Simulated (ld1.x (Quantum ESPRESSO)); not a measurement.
# An ultrasoft potential for Tb, from input to tests, part 2 of 2

Task: generate the file, and judge it by its errors in other configurations, its logarithmic derivatives, its ghosts and its cutoff.

ld1.x (Quantum ESPRESSO) 7.5; PBEsol, scalar-relativistic. Step numbers count through all parts.

## Step 3: Configuration tests

Tb.test.in

```
 &input
   title='Tb', zed=65., rel=1, dft='PBESOL', iswitch=2,
   config='[Xe] 4f9 5d0 6s1 6p0'
 /
 &test
   file_pseudo='Tb.UPF', nconf=8,
   configts(1)='4f9 5s2 5p6 5d0 6s1 6p0',
   configts(2)='4f9 5s2 5p6 5d0 6s2 6p0',
   configts(3)='4f9 5s2 5p6 5d0 6s0 6p0',
   configts(4)='4f8 5s2 5p6 5d0 6s0 6p0',
   configts(5)='4f9 5s1 5p6 5d0 6s2 6p0',
   configts(6)='4f8 5s2 5p6 5d0 6s2 6p0',
   configts(7)='4f9 5s2 5p6 5d1 6s1 6p0',
   configts(8)='4f10 5s2 5p6 5d0 6s0 6p0'
 /
```

The run is started by

```console
$ ld1.x < Tb.test.in > Tb.test.out
```

Tb.test.out, the pseudopotential blocks, each with the warnings that came before it:

```text
     ---------------------- Testing the pseudopotential ----------------------

     Tb
     scalar relativistic calculation

     atomic number is 65.00   valence charge is 19.00
     dft =PBESOL   lsd =0 sic =0 latt =0  beta=0.20 tr2=1.0E-14
     mesh =1263 r(mesh) =  99.54529 xmin = -7.00 dx = 0.01250

     n l     nl             e AE (Ry)        e PS (Ry)    De AE-PS (Ry)
     4 3     4F   1( 9.00)       -0.69342       -0.69336       -0.00005
     1 0     5S   1( 2.00)       -3.96553       -3.96550       -0.00003
     2 1     5P   1( 6.00)       -2.29830       -2.29827       -0.00003
     3 2     5D   1( 0.00)       -0.51242       -0.51240       -0.00002
     2 0     6S   1( 1.00)       -0.64166       -0.64164       -0.00001
     3 1     6P   1( 0.00)       -0.39401       -0.39401       -0.00001

     eps = 4.6E-15  iter =  7

     Etot =  -23409.575763 Ry,  -11704.787881 Ha, -318503.503969 eV
     Etotps =  -273.457933 Ry,    -136.728966 Ha,   -3720.584714 eV

     Ekin =      59.066353 Ry,      29.533177 Ha,     803.638674 eV
     Encl =    -607.907622 Ry,    -303.953811 Ha,   -8271.004551 eV
     Ehrt =     238.736640 Ry,     119.368320 Ha,    3248.177455 eV
     Ecxc =     -44.922078 Ry,     -22.461039 Ha,    -611.196014 eV
     (Ecc =     -11.611187 Ry,      -5.805593 Ha,    -157.978247 eV)
     Epseu=      81.568775 Ry,      40.784388 Ha,    1109.799723 eV

     ---------------------- End of pseudopotential test ----------------------

     ---------------------- Testing the pseudopotential ----------------------

     Tb
     scalar relativistic calculation

     atomic number is 65.00   valence charge is 19.00
     dft =PBESOL   lsd =0 sic =0 latt =0  beta=0.20 tr2=1.0E-14
     mesh =1263 r(mesh) =  99.54529 xmin = -7.00 dx = 0.01250

     n l     nl             e AE (Ry)        e PS (Ry)    De AE-PS (Ry)
     4 3     4F   1( 9.00)       -0.22576       -0.22438       -0.00138
     1 0     5S   1( 2.00)       -3.49275       -3.49309        0.00035
     2 1     5P   1( 6.00)       -1.82673       -1.82739        0.00066
     3 2     5D   1( 0.00)       -0.09690       -0.09714        0.00024
     2 0     6S   1( 2.00)       -0.27360       -0.27366        0.00006
     3 1     6P   1( 0.00)       -0.08480       -0.08476       -0.00005

     eps = 5.5E-15  iter = 15

     Etot =  -23410.029872 Ry,  -11705.014936 Ha, -318509.682433 eV
     Etotps =  -273.912264 Ry,    -136.956132 Ha,   -3726.766206 eV
     dEtot_ae =      -0.454109 Ry
     dEtot_ps =      -0.454331 Ry,   Delta E=       0.000223 Ry

     Ekin =      59.493125 Ry,      29.746562 Ha,     809.445201 eV
     Encl =    -616.823669 Ry,    -308.411835 Ha,   -8392.313557 eV
     Ehrt =     247.370464 Ry,     123.685232 Ha,    3365.646624 eV
     Ecxc =     -45.206396 Ry,     -22.603198 Ha,    -615.064352 eV
     (Ecc =     -11.611187 Ry,      -5.805593 Ha,    -157.978247 eV)
     Epseu=      81.254212 Ry,      40.627106 Ha,    1105.519878 eV

     ---------------------- End of pseudopotential test ----------------------

     ---------------------- Testing the pseudopotential ----------------------

     Tb
     scalar relativistic calculation

     atomic number is 65.00   valence charge is 19.00
     dft =PBESOL   lsd =0 sic =0 latt =0  beta=0.20 tr2=1.0E-14
     mesh =1263 r(mesh) =  99.54529 xmin = -7.00 dx = 0.01250

     n l     nl             e AE (Ry)        e PS (Ry)    De AE-PS (Ry)
     4 3     4F   1( 9.00)       -1.23856       -1.24200        0.00345
     1 0     5S   1( 2.00)       -4.51730       -4.51643       -0.00087
     2 1     5P   1( 6.00)       -2.84570       -2.84446       -0.00125
     3 2     5D   1( 0.00)       -0.99389       -0.99308       -0.00081
     2 0     6S   1( 0.00)       -1.04021       -1.03996       -0.00026
     3 1     6P   1( 0.00)       -0.72765       -0.72749       -0.00016

     eps = 4.6E-15  iter = 13

     Etot =  -23408.736860 Ry,  -11704.368430 Ha, -318492.090118 eV
     Etotps =  -272.618817 Ry,    -136.309408 Ha,   -3709.167963 eV
     dEtot_ae =       0.838903 Ry
     dEtot_ps =       0.839116 Ry,   Delta E=      -0.000213 Ry

     Ekin =      58.169722 Ry,      29.084861 Ha,     791.439387 eV
     Encl =    -597.472802 Ry,    -298.736401 Ha,   -8129.031588 eV
     Ehrt =     229.131791 Ry,     114.565895 Ha,    3117.496828 eV
     Ecxc =     -44.633938 Ry,     -22.316969 Ha,    -607.275662 eV
     (Ecc =     -11.611187 Ry,      -5.805593 Ha,    -157.978247 eV)
     Epseu=      82.186410 Ry,      41.093205 Ha,    1118.203072 eV

     ---------------------- End of pseudopotential test ----------------------

     Warning: n=4, l=3 expected 0 nodes, found 1
     ---------------------- Testing the pseudopotential ----------------------

     Tb
     scalar relativistic calculation

     atomic number is 65.00   valence charge is 19.00
     dft =PBESOL   lsd =0 sic =0 latt =0  beta=0.20 tr2=1.0E-14
     mesh =1263 r(mesh) =  99.54529 xmin = -7.00 dx = 0.01250

     n l     nl             e AE (Ry)        e PS (Ry)    De AE-PS (Ry)
     4 3     4F   1( 8.00)       -2.51896       -2.53595        0.01699  !
     1 0     5S   1( 2.00)       -5.62572       -5.63013        0.00441
     2 1     5P   1( 6.00)       -3.87932       -3.89499        0.01567  !
     3 2     5D   1( 0.00)       -1.81811       -1.81896        0.00085
     2 0     6S   1( 0.00)       -1.66302       -1.67794        0.01492  !
     3 1     6P   1( 0.00)       -1.25860       -1.23538       -0.02322  !

     eps = 8.8E-15  iter = 13

     Etot =  -23406.874176 Ry,  -11703.437088 Ha, -318466.747008 eV
     Etotps =  -270.751246 Ry,    -135.375623 Ha,   -3683.758367 eV
     dEtot_ae =       2.701587 Ry
     dEtot_ps =       2.706687 Ry,   Delta E=      -0.005100 Ry

     Ekin =      56.977178 Ry,      28.488589 Ha,     775.213996 eV
     Encl =    -572.310444 Ry,    -286.155222 Ha,   -7786.680272 eV
     Ehrt =     209.278772 Ry,     104.639386 Ha,    2847.382753 eV
     Ecxc =     -43.225958 Ry,     -21.612979 Ha,    -588.119117 eV
     (Ecc =     -11.611187 Ry,      -5.805593 Ha,    -157.978247 eV)
     Epseu=      78.529206 Ry,      39.264603 Ha,    1068.444273 eV

     ---------------------- End of pseudopotential test ----------------------

     ---------------------- Testing the pseudopotential ----------------------

     Tb
     scalar relativistic calculation

     atomic number is 65.00   valence charge is 19.00
     dft =PBESOL   lsd =0 sic =0 latt =0  beta=0.20 tr2=1.0E-14
     mesh =1263 r(mesh) =  99.54529 xmin = -7.00 dx = 0.01250

     n l     nl             e AE (Ry)        e PS (Ry)    De AE-PS (Ry)
     4 3     4F   1( 9.00)       -1.12422       -1.11712       -0.00711  !
     1 0     5S   1( 1.00)       -4.36822       -4.37010        0.00188
     2 1     5P   1( 6.00)       -2.65616       -2.65983        0.00366
     3 2     5D   1( 0.00)       -0.72537       -0.72720        0.00183
     2 0     6S   1( 2.00)       -0.76175       -0.76128       -0.00047
     3 1     6P   1( 0.00)       -0.46980       -0.47160        0.00180

     eps = 2.2E-15  iter = 15

     Etot =  -23406.114137 Ry,  -11703.057069 Ha, -318456.406152 eV
     Etotps =  -269.992477 Ry,    -134.996238 Ha,   -3673.434787 eV
     dEtot_ae =       3.461626 Ry
     dEtot_ps =       3.465456 Ry,   Delta E=      -0.003830 Ry

     Ekin =      61.134158 Ry,      30.567079 Ha,     831.772600 eV
     Encl =    -598.977576 Ry,    -299.488788 Ha,   -8149.505090 eV
     Ehrt =     231.791987 Ry,     115.895993 Ha,    3153.690642 eV
     Ecxc =     -44.330937 Ry,     -22.165469 Ha,    -603.153130 eV
     (Ecc =     -11.611187 Ry,      -5.805593 Ha,    -157.978247 eV)
     Epseu=      80.389891 Ry,      40.194946 Ha,    1093.760192 eV

     ---------------------- End of pseudopotential test ----------------------

     ---------------------- Testing the pseudopotential ----------------------

     Tb
     scalar relativistic calculation

     atomic number is 65.00   valence charge is 19.00
     dft =PBESOL   lsd =0 sic =0 latt =0  beta=0.20 tr2=1.0E-14
     mesh =1263 r(mesh) =  99.54529 xmin = -7.00 dx = 0.01250

     n l     nl             e AE (Ry)        e PS (Ry)    De AE-PS (Ry)
     4 3     4F   1( 8.00)       -1.30324       -1.28597       -0.01727  !
     1 0     5S   1( 2.00)       -4.41299       -4.40643       -0.00656  !
     2 1     5P   1( 6.00)       -2.68031       -2.68641        0.00610  !
     3 2     5D   1( 0.00)       -0.72415       -0.72245       -0.00171
     2 0     6S   1( 2.00)       -0.76145       -0.76506        0.00361
     3 1     6P   1( 0.00)       -0.47066       -0.45872       -0.01193  !

     eps = 2.3E-15  iter = 16

     Etot =  -23409.287514 Ry,  -11704.643757 Ha, -318499.582138 eV
     Etotps =  -273.181352 Ry,    -136.590676 Ha,   -3716.821644 eV
     dEtot_ae =       0.288249 Ry
     dEtot_ps =       0.276581 Ry,   Delta E=       0.011669 Ry

     Ekin =      59.858341 Ry,      29.929170 Ha,     814.414215 eV
     Encl =    -596.035989 Ry,    -298.017994 Ha,   -8109.482753 eV
     Ehrt =     230.118855 Ry,     115.059427 Ha,    3130.926521 eV
     Ecxc =     -44.025690 Ry,     -22.012845 Ha,    -599.000022 eV
     (Ecc =     -11.611187 Ry,      -5.805593 Ha,    -157.978247 eV)
     Epseu=      76.903131 Ry,      38.451565 Ha,    1046.320395 eV

     ---------------------- End of pseudopotential test ----------------------

     ---------------------- Testing the pseudopotential ----------------------

     Tb
     scalar relativistic calculation

     atomic number is 65.00   valence charge is 19.00
     dft =PBESOL   lsd =0 sic =0 latt =0  beta=0.20 tr2=1.0E-14
     mesh =1263 r(mesh) =  99.54529 xmin = -7.00 dx = 0.01250

     n l     nl             e AE (Ry)        e PS (Ry)    De AE-PS (Ry)
     4 3     4F   1( 9.00)       -0.16653       -0.16544       -0.00109
     1 0     5S   1( 2.00)       -3.42732       -3.42654       -0.00078
     2 1     5P   1( 6.00)       -1.76624       -1.76673        0.00049
     3 2     5D   1( 1.00)       -0.06920       -0.06926        0.00005
     2 0     6S   1( 1.00)       -0.25536       -0.25557        0.00021
     3 1     6P   1( 0.00)       -0.08058       -0.08025       -0.00033

     eps = 6.2E-15  iter = 13

     Etot =  -23409.847738 Ry,  -11704.923869 Ha, -318507.204377 eV
     Etotps =  -273.729978 Ry,    -136.864989 Ha,   -3724.286081 eV
     dEtot_ae =      -0.271975 Ry
     dEtot_ps =      -0.272045 Ry,   Delta E=       0.000070 Ry

     Ekin =      59.277491 Ry,      29.638746 Ha,     806.511357 eV
     Encl =    -617.975609 Ry,    -308.987804 Ha,   -8407.986489 eV
     Ehrt =     248.468448 Ry,     124.234224 Ha,    3380.585455 eV
     Ecxc =     -45.274449 Ry,     -22.637224 Ha,    -615.990257 eV
     (Ecc =     -11.611187 Ry,      -5.805593 Ha,    -157.978247 eV)
     Epseu=      81.774140 Ry,      40.887070 Ha,    1112.593853 eV

     ---------------------- End of pseudopotential test ----------------------

     ---------------------- Testing the pseudopotential ----------------------

     Tb
     scalar relativistic calculation

     atomic number is 65.00   valence charge is 19.00
     dft =PBESOL   lsd =0 sic =0 latt =0  beta=0.20 tr2=1.0E-14
     mesh =1263 r(mesh) =  99.54529 xmin = -7.00 dx = 0.01250

     n l     nl             e AE (Ry)        e PS (Ry)    De AE-PS (Ry)
     4 3     4F   1(10.00)       -0.26119       -0.26559        0.00440
     1 0     5S   1( 2.00)       -3.61650       -3.61640       -0.00011
     2 1     5P   1( 6.00)       -1.99559       -1.98763       -0.00797  !
     3 2     5D   1( 0.00)       -0.34935       -0.34614       -0.00322
     2 0     6S   1( 0.00)       -0.52947       -0.52728       -0.00219
     3 1     6P   1( 0.00)       -0.31611       -0.31879        0.00268

     eps = 3.7E-15  iter = 24

     Etot =  -23409.452635 Ry,  -11704.726317 Ha, -318501.828725 eV
     Etotps =  -273.337014 Ry,    -136.668507 Ha,   -3718.939538 eV
     dEtot_ae =       0.123128 Ry
     dEtot_ps =       0.120918 Ry,   Delta E=       0.002210 Ry

     Ekin =      59.561642 Ry,      29.780821 Ha,     810.377418 eV
     Encl =    -616.672695 Ry,    -308.336348 Ha,   -8390.259446 eV
     Ehrt =     245.567271 Ry,     122.783635 Ha,    3341.112924 eV
     Ecxc =     -45.591500 Ry,     -22.795750 Ha,    -620.303964 eV
     (Ecc =     -11.611187 Ry,      -5.805593 Ha,    -157.978247 eV)
     Epseu=      83.798269 Ry,      41.899134 Ha,    1140.133530 eV

     ---------------------- End of pseudopotential test ----------------------
```

Excitation and ionisation energies from 4f9 5s2 5p6 5d0 6s1 6p0, with the error of the potential. A star marks tests that logged a warning.

| valence configuration | charge | ΔE all-electron (eV) | error AE − PS (meV) |
| --- | --- | --- | --- |
| 4f9 5s2 5p6 5d0 6s2 6p0 | 0 | -6.178 | +3.0 |
| 4f9 5s2 5p6 5d0 6s0 6p0 | +2 | 11.414 | -2.9 |
| 4f8 5s2 5p6 5d0 6s0 6p0 * | +3 | 36.757 | -69 |
| 4f9 5s1 5p6 5d0 6s2 6p0 | +1 | 47.098 | -52 |
| 4f8 5s2 5p6 5d0 6s2 6p0 | +1 | 3.922 | +159 |
| 4f9 5s2 5p6 5d1 6s1 6p0 | 0 | -3.700 | +1.0 |
| 4f10 5s2 5p6 5d0 6s0 6p0 | +1 | 1.675 | +30 |

## Step 4: Logarithmic derivatives

Taken from the files of the generation run. The phase is arctan(r·u′/u) with u = r·R, unwrapped, with energies in Ry. A pole is an energy at which the radial function vanishes at the test radius. The pseudo phase is shifted by a multiple of π to meet the all-electron one at the reference energy. Levels narrower than the energy grid can be missing from the poles. Left out: s, p, where the overlap operator is not positive , so their phases aren't trusted. The last column is the largest difference on the grid between −1 and +1 Ry.

| channel | radius (bohr) | reference (Ry) | poles AE | poles PS | window around the reference with phases within 0.05 rad (Ry) | largest difference near zero (rad) |
| --- | --- | --- | --- | --- | --- | --- |
| d | 2.60 | -0.51 | 0.73 | 0.74 | the whole range | 0.001 |
| f | 2.60 | -0.69 | -0.63, 4.07 | -0.63, 4.09 | the whole range | 0.000 |

Phases (rad) along the scan:

```tsv
E (Ry)	d AE	d PS	f AE	f PS
-6.00	1.403	1.404	1.418	1.418
-5.48	1.394	1.395	1.412	1.412
-4.96	1.383	1.384	1.404	1.404
-4.44	1.370	1.371	1.395	1.395
-3.92	1.353	1.354	1.385	1.385
-3.40	1.332	1.333	1.373	1.373
-2.88	1.302	1.303	1.357	1.357
-2.36	1.258	1.258	1.337	1.337
-1.84	1.181	1.182	1.308	1.308
-1.32	1.012	1.013	1.258	1.258
-0.80	0.391	0.391	0.876	0.876
-0.28	-1.023	-1.023	-1.855	-1.855
0.24	-1.433	-1.433	-1.982	-1.982
0.76	-1.577	-1.575	-2.177	-2.177
1.28	-1.662	-1.661	-2.675	-2.676
1.80	-1.736	-1.735	-3.735	-3.736
2.32	-1.823	-1.822	-4.307	-4.307
2.84	-1.960	-1.959	-4.517	-4.517
3.36	-2.261	-2.261	-4.623	-4.623
3.88	-3.134	-3.130	-4.692	-4.691
4.40	-4.053	-4.044	-4.745	-4.743
4.92	-4.370	-4.361	-4.794	-4.791
```

## Step 5: Plane-wave convergence, by spherical Bessel functions

This step uses the generator's waves and projectors in a separate script. Basis: spherical Bessel functions vanishing at 20 bohr, q² up to the cutoff; potential fixed at the reference.

No cutoffs are read. The overlap operator is not positive in s, p (lowest eigenvalue -0.218), so the test is not defined there. The ghost test is not conclusive.

## Step 6: What came out

What follows sums up all 2 parts.

```
                                                quantity                                  value
                                                 cutoffs                         not determined
                                            bound ghosts                         not determined
                            largest test error (AE − PS)  +159 meV, for 4f8 5s2 5p6 5d0 6s2 6p0
largest phase difference near zero energy, channels read                              0.001 rad
         lowest eigenvalue of the overlap (Bessel basis)                             -0.218 (s)
               density cutoff estimated by the generator                                 371 Ry
```

In words: The overlap operator is not positive definite in s, p, so a plane-wave run would break down once the basis is large enough. By total energies transferability is poor: the largest error is 159 meV on 3.9 eV, for 4f8 5s2 5p6 5d0 6s2 6p0. No cutoffs are read. Ghosts could not be judged. Near zero energy the phases of the channels with partial waves that could be evaluated agree within 0.001 rad. All of this concerns the isolated atom, not yet a solid.

The calculation behind this took 3.8 s of wall time on one thread of Arm Neoverse N1. The machine was shared with other jobs, which can slow a run.
